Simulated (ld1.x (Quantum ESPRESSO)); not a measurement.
# Hg: generating and testing a TM potential

Task: generate the file, and judge it by its errors in other configurations, its logarithmic derivatives, its ghosts and its cutoff.

Method: ld1.x (Quantum ESPRESSO) 7.5, PBE, scalar-relativistic.

### Step 1. The design

Typed settings, in words:

- element: mercury (Hg, Z = 80)
- type: norm-conserving Troullier–Martins (Kleinman–Bylander form)
- frozen core: [Xe] 4f14 5d10
- valence charge: 2
- reference configuration: 6s1 6p0 (charge +1)
- partial waves: 6s (bound): rc 2.10 bohr; 6p (bound, empty): rc 3.10 bohr; 6d channel at 0.45 Ry: rc 3.35 bohr
- local potential: the d channel
- core correction: not asked for

The nodes and maxima of the atom's own shells, from an earlier all-electron run, set the scale for the radii.

All-electron outer shells of the reference configuration (PBE, scalar-relativistic, ld1.x):

```tsv
shell	level (eV)	outermost node (bohr)	outermost maximum (bohr)
5d	-18.84	0.55	1.17
6s	-14.71	1.08	2.13
6p	-7.45	1.27	2.87
6d	-2.22	1.93	5.57
```

### Step 2. Generating the potential

File Hg.in:

```
 &input
   title='Hg', zed=80., rel=1, dft='PBE', iswitch=3,
   config='[Xe] 4f14 5d10 6s1 6p0 6d-2',
   nld=3, rlderiv=3.65, eminld=-3.0, emaxld=5.0, deld=0.02
 /
 &inputp
   pseudotype=2, tm=.true., lloc=2,
   nlcc=.false.,
   file_pseudopw='Hg.UPF', file_wfcaegen='ae.wfc', file_wfcncgen='nc.wfc', file_beta='beta', file_chi='chi'
 /
3
6S  1  0   1.00   0.00  2.10  2.10  0.0
6P  2  1   0.00   0.00  3.10  3.10  0.0
6D  3  2  -2.00   0.45  3.35  3.35  0.0
 &test
   configts(1)='6s1 6p0'
 /
```

Command:

```bash
$ ld1.x < Hg.in > Hg.out
```

The output, Hg.out (without the banner and most projector matrices):

```text
     Program LD1 v.7.5
     --------------------------- All-electron run ----------------------------

     Hg
     scalar relativistic calculation

     atomic number is 80.00
     dft =PBE   lsd =0 sic =0 latt =0  beta=0.20 tr2=1.0E-14
     Exchange-correlation= PBE
                           (   1   4   3   4   0   0   0)
     mesh =1279 r(mesh) =  98.78773 a.u. xmin = -7.00 dx = 0.01250
     1 Ry =  13.60569312 eV, c = 137.03599908

     n l     nl                  e(Ry)          e(Ha)          e(eV)
     1 0     1S 1( 2.00)     -6114.8869     -3057.4434    -83197.2744
     2 0     2S 1( 2.00)     -1084.2784      -542.1392    -14752.3596
     2 1     2P 1( 6.00)      -934.9058      -467.4529    -12720.0418
     3 0     3S 1( 2.00)      -257.8085      -128.9043     -3507.6635
     3 1     3P 1( 6.00)      -214.6619      -107.3310     -2920.6242
     4 0     4S 1( 2.00)       -57.2039       -28.6019      -778.2984
     4 1     4P 1( 6.00)       -43.0617       -21.5308      -585.8839
     3 2     3D 1(10.00)      -169.3220       -84.6610     -2303.7430
     5 0     5S 1( 2.00)        -9.3532        -4.6766      -127.2568
     5 1     5P 1( 6.00)        -5.5582        -2.7791       -75.6237
     4 2     4D 1(10.00)       -26.2967       -13.1484      -357.7849
     4 3     4F 1(14.00)        -7.7122        -3.8561      -104.9295
     5 2     5D 1(10.00)        -1.3849        -0.6924       -18.8419
     6 0     6S 1( 1.00)        -1.0814        -0.5407       -14.7126
     6 1     6P 1( 0.00)        -0.5474        -0.2737        -7.4481

     final scf error:  6.9E-16 reached in  31 iterations

     Etot =  -39244.647215 Ry,  -19622.323607 Ha, -533950.626723 eV

     Ekin =   44068.478223 Ry,   22034.239111 Ha,  599582.191098 eV
     Encl =  -97730.921614 Ry,  -48865.460807 Ha,-1329696.928102 eV
     Eh   =   15157.961560 Ry,    7578.980780 Ha,  206234.573351 eV
     Exc  =    -740.165384 Ry,    -370.082692 Ha,  -10070.463070 eV

     normalization and overlap integrals

     s(1S/1S) =  1.000000  <r> =   0.0166  <r2> =    0.0004  r(max) =   0.0102
     s(2S/2S) =  1.000000  <r> =   0.0699  <r2> =    0.0058  r(max) =   0.0589
     s(2P/2P) =  1.000000  <r> =   0.0633  <r2> =    0.0049  r(max) =   0.0488
     s(3S/3S) =  1.000000  <r> =   0.1806  <r2> =    0.0373  r(max) =   0.1662
     s(3P/3P) =  1.000000  <r> =   0.1821  <r2> =    0.0385  r(max) =   0.1662
     s(4S/4S) =  1.000000  <r> =   0.3992  <r2> =    0.1798  r(max) =   0.3746
     s(4P/4P) =  1.000000  <r> =   0.4254  <r2> =    0.2057  r(max) =   0.3938
     s(3D/3D) =  1.000000  <r> =   0.1650  <r2> =    0.0319  r(max) =   0.1361
     s(5S/5S) =  1.000000  <r> =   0.9017  <r2> =    0.9120  r(max) =   0.8232
     s(5P/5P) =  1.000000  <r> =   1.0398  <r2> =    1.2223  r(max) =   0.9328
     s(4D/4D) =  1.000000  <r> =   0.4489  <r2> =    0.2327  r(max) =   0.4037
     s(4F/4F) =  1.000000  <r> =   0.4826  <r2> =    0.2811  r(max) =   0.3653
     s(5D/5D) =  1.000000  <r> =   1.4704  <r2> =    2.5549  r(max) =   1.1682
     s(6S/6S) =  1.000000  <r> =   2.5116  <r2> =    7.1527  r(max) =   2.1286
     s(6P/6P) =  1.000000  <r> =   3.4582  <r2> =   13.6686  r(max) =   2.8733

     ------------------------ End of All-electron run ------------------------

     --------------------- Generating NC pseudopotential ---------------------

      Generating local pot.: lloc=2, matching radius rcloc =   3.3500

      Wfc   6S  rcut= 2.102  Using Troullier-Martins method

      Wfc   6P  rcut= 3.136  Using Troullier-Martins method

     ------------------- End of pseudopotential generation -------------------

     [... the all-electron block is printed once more ...]


     Computing logarithmic derivative in   3.66652
     Computing logarithmic derivative in   3.66652
     Computing the partial wave expansion
     R is outside the sphere for l=    0 j= 0.00
     R is outside the sphere for l=    1 j= 0.00
       no projector for channel:   2

     ---------------------- Testing the pseudopotential ----------------------

     Hg
     scalar relativistic calculation

     atomic number is 80.00   valence charge is  2.00
     dft =PBE   lsd =0 sic =0 latt =0  beta=0.20 tr2=1.0E-14
     mesh =1279 r(mesh) =  98.78773 xmin = -7.00 dx = 0.01250

     n l     nl             e AE (Ry)        e PS (Ry)    De AE-PS (Ry)
     1 0     6S   1( 1.00)       -1.08135       -1.08136        0.00000
     2 1     6P   1( 0.00)       -0.54743       -0.54743        0.00000

     eps = 5.6E-15  iter =  4

     Etot =  -39244.647215 Ry,  -19622.323607 Ha, -533950.626723 eV
     Etotps =    -1.345348 Ry,      -0.672674 Ha,     -18.304391 eV

     Ekin =       0.465042 Ry,       0.232521 Ha,       6.327221 eV
     Encl =      -1.319395 Ry,      -0.659698 Ha,     -17.951285 eV
     Ehrt =       0.357937 Ry,       0.178969 Ha,       4.869985 eV
     Ecxc =      -0.334085 Ry,      -0.167042 Ha,      -4.545454 eV
     Epseu=      -0.514848 Ry,      -0.257424 Ha,      -7.004858 eV

     ---------------------- End of pseudopotential test ----------------------
```

Run time: 3.2 s. Hardware: 1 thread of Intel Xeon Platinum 8259CL at 2.50GHz, shared host. (Generation and the later configuration tests together.)

All-electron and pseudo partial waves u(r) = r·R(r), from the program's wave files:

```
r (bohr)    6p AE   6p PS
   0.168  -0.0745  0.0033
   0.335   0.1568  0.0133
   0.503  -0.0143  0.0301
   0.670  -0.2039  0.0538
   0.838  -0.2538  0.0849
   1.005  -0.1920  0.1232
   1.172  -0.0751  0.1688
   1.340   0.0580  0.2214
   1.508   0.1846  0.2795
   1.675   0.2947  0.3405
   1.842   0.3856  0.4015
   2.010   0.4580  0.4590
   2.178   0.5126  0.5088
   2.345   0.5514  0.5478
   2.512   0.5769  0.5750
   2.680   0.5911  0.5905
   2.848   0.5960  0.5959
   3.015   0.5932  0.5932
   3.182   0.5844  0.5844
   3.350   0.5707  0.5707
   3.518   0.5532  0.5532
   3.685   0.5330  0.5330
   3.852   0.5107  0.5107
   4.020   0.4868  0.4868
   4.188   0.4619  0.4619
   4.355   0.4366  0.4366
```

### Step 3. Transferability test

File Hg.test.in:

```
 &input
   title='Hg', zed=80., rel=1, dft='PBE', iswitch=2,
   config='[Xe] 4f14 5d10 6s1 6p0 6d-2'
 /
 &test
   file_pseudo='Hg.UPF', nconf=6,
   configts(1)='6s1 6p0',
   configts(2)='6s2 6p0',
   configts(3)='6s1.5 6p0',
   configts(4)='6s1 6p1',
   configts(5)='6s0 6p1',
   configts(6)='6s0 6p2'
 /
```

Command:

```bash
$ ld1.x < Hg.test.in > Hg.test.out
```

Hg.test.out, the pseudopotential blocks:

```text
     ---------------------- Testing the pseudopotential ----------------------

     Hg
     scalar relativistic calculation

     atomic number is 80.00   valence charge is  2.00
     dft =PBE   lsd =0 sic =0 latt =0  beta=0.20 tr2=1.0E-14
     mesh =1279 r(mesh) =  98.78773 xmin = -7.00 dx = 0.01250

     n l     nl             e AE (Ry)        e PS (Ry)    De AE-PS (Ry)
     1 0     6S   1( 1.00)       -1.08135       -1.08136        0.00000
     2 1     6P   1( 0.00)       -0.54743       -0.54743        0.00000

     eps = 2.2E-15  iter =  4

     Etot =  -39244.647215 Ry,  -19622.323607 Ha, -533950.626722 eV
     Etotps =    -1.345348 Ry,      -0.672674 Ha,     -18.304390 eV

     Ekin =       0.465042 Ry,       0.232521 Ha,       6.327221 eV
     Encl =      -1.319395 Ry,      -0.659698 Ha,     -17.951285 eV
     Ehrt =       0.357937 Ry,       0.178969 Ha,       4.869985 eV
     Ecxc =      -0.334085 Ry,      -0.167042 Ha,      -4.545454 eV
     Epseu=      -0.514848 Ry,      -0.257424 Ha,      -7.004858 eV

     ---------------------- End of pseudopotential test ----------------------

     ---------------------- Testing the pseudopotential ----------------------

     Hg
     scalar relativistic calculation

     atomic number is 80.00   valence charge is  2.00
     dft =PBE   lsd =0 sic =0 latt =0  beta=0.20 tr2=1.0E-14
     mesh =1279 r(mesh) =  98.78773 xmin = -7.00 dx = 0.01250

     n l     nl             e AE (Ry)        e PS (Ry)    De AE-PS (Ry)
     1 0     6S   1( 2.00)       -0.50100       -0.49510       -0.00590  !
     2 1     6P   1( 0.00)       -0.07687       -0.08093        0.00406

     eps = 5.4E-15  iter = 13

     Etot =  -39245.432733 Ry,  -19622.716367 Ha, -533961.314250 eV
     Etotps =    -2.131631 Ry,      -1.065815 Ha,     -29.002311 eV
     dEtot_ae =      -0.785519 Ry
     dEtot_ps =      -0.786283 Ry,   Delta E=       0.000764 Ry

     Ekin =       0.710076 Ry,       0.355038 Ha,       9.661076 eV
     Encl =      -2.666721 Ry,      -1.333360 Ha,     -36.282586 eV
     Ehrt =       1.358816 Ry,       0.679408 Ha,      18.487628 eV
     Ecxc =      -0.758378 Ry,      -0.379189 Ha,     -10.318263 eV
     Epseu=      -0.775423 Ry,      -0.387711 Ha,     -10.550166 eV

     ---------------------- End of pseudopotential test ----------------------

     ---------------------- Testing the pseudopotential ----------------------

     Hg
     scalar relativistic calculation

     atomic number is 80.00   valence charge is  2.00
     dft =PBE   lsd =0 sic =0 latt =0  beta=0.20 tr2=1.0E-14
     mesh =1279 r(mesh) =  98.78773 xmin = -7.00 dx = 0.01250

     n l     nl             e AE (Ry)        e PS (Ry)    De AE-PS (Ry)
     1 0     6S   1( 1.50)       -0.78314       -0.78525        0.00211
     2 1     6P   1( 0.00)       -0.29976       -0.30393        0.00416

     eps = 9.6E-15  iter = 13

     Etot =  -39245.112551 Ry,  -19622.556276 Ha, -533956.957947 eV
     Etotps =    -1.812059 Ry,      -0.906029 Ha,     -24.654317 eV
     dEtot_ae =      -0.465336 Ry
     dEtot_ps =      -0.466711 Ry,   Delta E=       0.001375 Ry

     Ekin =       0.614472 Ry,       0.307236 Ha,       8.360314 eV
     Encl =      -1.997059 Ry,      -0.998529 Ha,     -27.171371 eV
     Ehrt =       0.788956 Ry,       0.394478 Ha,      10.734288 eV
     Ecxc =      -0.545164 Ry,      -0.272582 Ha,      -7.417337 eV
     Epseu=      -0.673263 Ry,      -0.336632 Ha,      -9.160212 eV

     ---------------------- End of pseudopotential test ----------------------

     ---------------------- Testing the pseudopotential ----------------------

     Hg
     scalar relativistic calculation

     atomic number is 80.00   valence charge is  2.00
     dft =PBE   lsd =0 sic =0 latt =0  beta=0.20 tr2=1.0E-14
     mesh =1279 r(mesh) =  98.78773 xmin = -7.00 dx = 0.01250

     n l     nl             e AE (Ry)        e PS (Ry)    De AE-PS (Ry)
     1 0     6S   1( 1.00)       -0.61674       -0.61758        0.00084
     2 1     6P   1( 1.00)       -0.15271       -0.16751        0.01480  !

     eps = 5.2E-15  iter = 21

     Etot =  -39244.988876 Ry,  -19622.494438 Ha, -533955.275259 eV
     Etotps =    -1.697688 Ry,      -0.848844 Ha,     -23.098221 eV
     dEtot_ae =      -0.341661 Ry
     dEtot_ps =      -0.352340 Ry,   Delta E=       0.010679 Ry

     Ekin =       0.740408 Ry,       0.370204 Ha,      10.073766 eV
     Encl =      -2.310648 Ry,      -1.155324 Ha,     -31.437967 eV
     Ehrt =       1.088359 Ry,       0.544180 Ha,      14.807883 eV
     Ecxc =      -0.612297 Ry,      -0.306148 Ha,      -8.330718 eV
     Epseu=      -0.603511 Ry,      -0.301755 Ha,      -8.211185 eV

     ---------------------- End of pseudopotential test ----------------------

     ---------------------- Testing the pseudopotential ----------------------

     Hg
     scalar relativistic calculation

     atomic number is 80.00   valence charge is  2.00
     dft =PBE   lsd =0 sic =0 latt =0  beta=0.20 tr2=1.0E-14
     mesh =1279 r(mesh) =  98.78773 xmin = -7.00 dx = 0.01250

     n l     nl             e AE (Ry)        e PS (Ry)    De AE-PS (Ry)
     1 0     6S   1( 0.00)       -1.17228       -1.14030       -0.03198  !
     2 1     6P   1( 1.00)       -0.61591       -0.62598        0.01007  !

     eps = 7.4E-15  iter = 10

     Etot =  -39244.102581 Ry,  -19622.051290 Ha, -533943.216600 eV
     Etotps =    -0.817227 Ry,      -0.408613 Ha,     -11.118937 eV
     dEtot_ae =       0.544634 Ry
     dEtot_ps =       0.528121 Ry,   Delta E=       0.016513 Ry

     Ekin =       0.486206 Ry,       0.243103 Ha,       6.615172 eV
     Encl =      -1.078778 Ry,      -0.539389 Ha,     -14.677525 eV
     Ehrt =       0.261855 Ry,       0.130928 Ha,       3.562720 eV
     Ecxc =      -0.247418 Ry,      -0.123709 Ha,      -3.366297 eV
     Epseu=      -0.239092 Ry,      -0.119546 Ha,      -3.253007 eV

     ---------------------- End of pseudopotential test ----------------------

     ---------------------- Testing the pseudopotential ----------------------

     Hg
     scalar relativistic calculation

     atomic number is 80.00   valence charge is  2.00
     dft =PBE   lsd =0 sic =0 latt =0  beta=0.20 tr2=1.0E-14
     mesh =1279 r(mesh) =  98.78773 xmin = -7.00 dx = 0.01250

     n l     nl             e AE (Ry)        e PS (Ry)    De AE-PS (Ry)
     1 0     6S   1( 0.00)       -0.70677       -0.68668       -0.02009  !
     2 1     6P   1( 2.00)       -0.21092       -0.23031        0.01939  !

     eps = 3.1E-15  iter = 15

     Etot =  -39244.508454 Ry,  -19622.254227 Ha, -533948.738793 eV
     Etotps =    -1.241039 Ry,      -0.620520 Ha,     -16.885197 eV
     dEtot_ae =       0.138760 Ry
     dEtot_ps =       0.104309 Ry,   Delta E=       0.034451 Ry

     Ekin =       0.789843 Ry,       0.394922 Ha,      10.746362 eV
     Encl =      -2.027054 Ry,      -1.013527 Ha,     -27.579473 eV
     Ehrt =       0.936505 Ry,       0.468253 Ha,      12.741803 eV
     Ecxc =      -0.540908 Ry,      -0.270454 Ha,      -7.359430 eV
     Epseu=      -0.399425 Ry,      -0.199713 Ha,      -5.434458 eV

     ---------------------- End of pseudopotential test ----------------------
```

Excitation and ionisation energies from 6s1 6p0, with the error of the potential.

| valence configuration | charge | ΔE all-electron (eV) | error AE − PS (meV) |
| --- | --- | --- | --- |
| 6s2 6p0 | 0 | -10.688 | +10 |
| 6s1.5 6p0 | +0.5 | -6.331 | +19 |
| 6s1 6p1 | 0 | -4.649 | +145 |
| 6s0 6p1 | +1 | 7.410 | +225 |
| 6s0 6p2 | 0 | 1.888 | +469 |

### Step 4. Logarithmic derivatives

Taken from the files of the generation run. The phase is arctan(r·u′/u) with u = r·R, unwrapped, with energies in Ry. A pole is an energy at which the radial function vanishes at the test radius. The pseudo phase is shifted by a multiple of π to meet the all-electron one at the reference energy. Levels narrower than the energy grid can be missing from the poles. The last column is the largest difference on the grid between −1 and +1 Ry.

| channel | radius (bohr) | reference (Ry) | poles AE | poles PS | window around the reference with phases within 0.05 rad (Ry) | largest difference near zero (rad) |
| --- | --- | --- | --- | --- | --- | --- |
| s | 3.67 | -1.08 | -0.79, 3.04 | -2.15, -0.75, 4.61 | -1.2 to -0.3 | 0.893 |
| p | 3.67 | -0.55 | 0.15, 4.28 | 0.06, 1.49 | below 0.2 | 2.277 |
| d | 3.67 | 0.45 | -1.36, 1.72 | 1.50, 4.58 | -1.1 to 1.7 | 0.034 |

Phases (rad) along the scan:

| E (Ry) | p AE | p PS | d AE | d PS |
| --- | --- | --- | --- | --- |
| -3.00 | 1.389 | 1.388 | 1.402 | -1.737 |
| -2.52 | 1.365 | 1.364 | 1.383 | -1.753 |
| -2.04 | 1.327 | 1.325 | 1.353 | -1.775 |
| -1.56 | 1.257 | 1.254 | 1.258 | -1.807 |
| -1.08 | 1.060 | 1.054 | -1.809 | -1.858 |
| -0.60 | -0.435 | -0.436 | -1.928 | -1.958 |
| -0.12 | -1.453 | -1.470 | -2.207 | -2.236 |
| 0.36 | -1.628 | -1.718 | -3.548 | -3.551 |
| 0.84 | -1.742 | -4.019 | -4.435 | -4.447 |
| 1.32 | -1.913 | -4.668 | -4.632 | -4.662 |
| 1.80 | -2.568 | -4.768 | -4.726 | -4.788 |
| 2.28 | -4.159 | -4.840 | -4.798 | -4.976 |
| 2.76 | -4.498 | -4.933 | -4.885 | -6.365 |
| 3.24 | -4.608 | -5.126 | -5.065 | -7.598 |
| 3.72 | -4.666 | -5.936 | -6.033 | -7.752 |
| 4.20 | -4.707 | -7.303 | -7.447 | -7.818 |
| 4.68 | -4.741 | -7.606 | -7.677 | -7.863 |

### Step 5. Plane-wave convergence, by spherical Bessel functions

This step uses the generator's waves and projectors in a separate script. Basis: spherical Bessel functions vanishing at 20 bohr, q² up to the cutoff; potential fixed at the reference.

All-electron valence levels (Ry): 6s -1.0814, 6p -0.5474. The lowest levels of each channel (Ry) by cutoff; the last column sums, over occupied levels, occupation times the distance from the level at 400 Ry. A positive value at high cutoff is not a bound level.

```csv
cutoff (Ry),s #1,s #2,p #1,d #1,f #1,Σ f·Δε (mRy)
8,-2.1177,-1.0706,-0.5467,-0.1648,-0.0498,10.9
10,-2.1403,-1.0743,-0.5474,-0.1650,-0.0498,7.2
12,-2.1413,-1.0744,-0.5474,-0.1651,-0.0498,7.1
15,-2.1500,-1.0754,-0.5475,-0.1651,-0.0498,6.1
18,-2.1677,-1.0784,-0.5476,-0.1651,-0.0498,3.1
21,-2.1749,-1.0801,-0.5477,-0.1651,-0.0498,1.4
25,-2.1783,-1.0810,-0.5477,-0.1651,-0.0498,0.5
30,-2.1795,-1.0812,-0.5477,-0.1651,-0.0498,0.3
35,-2.1796,-1.0813,-0.5477,-0.1651,-0.0498,0.2
400,-2.1806,-1.0815,-0.5477,-0.1651,-0.0498,0.0
```

The sum stays within 10 mRy from 10 Ry and within 1 mRy from 25 Ry. The sum leaves out empty levels, which can need more. Ghost test: ghost state, bound below the all-electron valence or empty levels of the same l: s at -29.7 eV.

### Step 6. What came out

| quantity | value |
| --- | --- |
| cutoffs for 10 and 1 mRy, occupied levels | 10 Ry and 25 Ry |
| bound ghosts | s at -29.67 eV |
| largest test error (AE − PS) | +469 meV, for 6s0 6p2 |
| largest phase difference near zero energy, channels read | 2.277 rad |

**Reading.** A bound ghost (s) makes it unfit for use: electrons can fall into a state that the atom doesn't have. The worst unpolarised test, 6s0 6p2, is off by 469 meV on 1.9 eV; by total energies transferability rates as poor. The potential is soft on the atom at that tolerance: the looser tolerance needs 10 Ry. Near zero energy the largest phase difference among the channels read is 2.28 rad, in the p channel. In the p channel the atom's pole at 4.28 Ry sits lower, at 1.49 Ry, in the pseudo curve. The pseudo curves have a pole with no partner nearby in the atom's: s at -2.15 Ry.
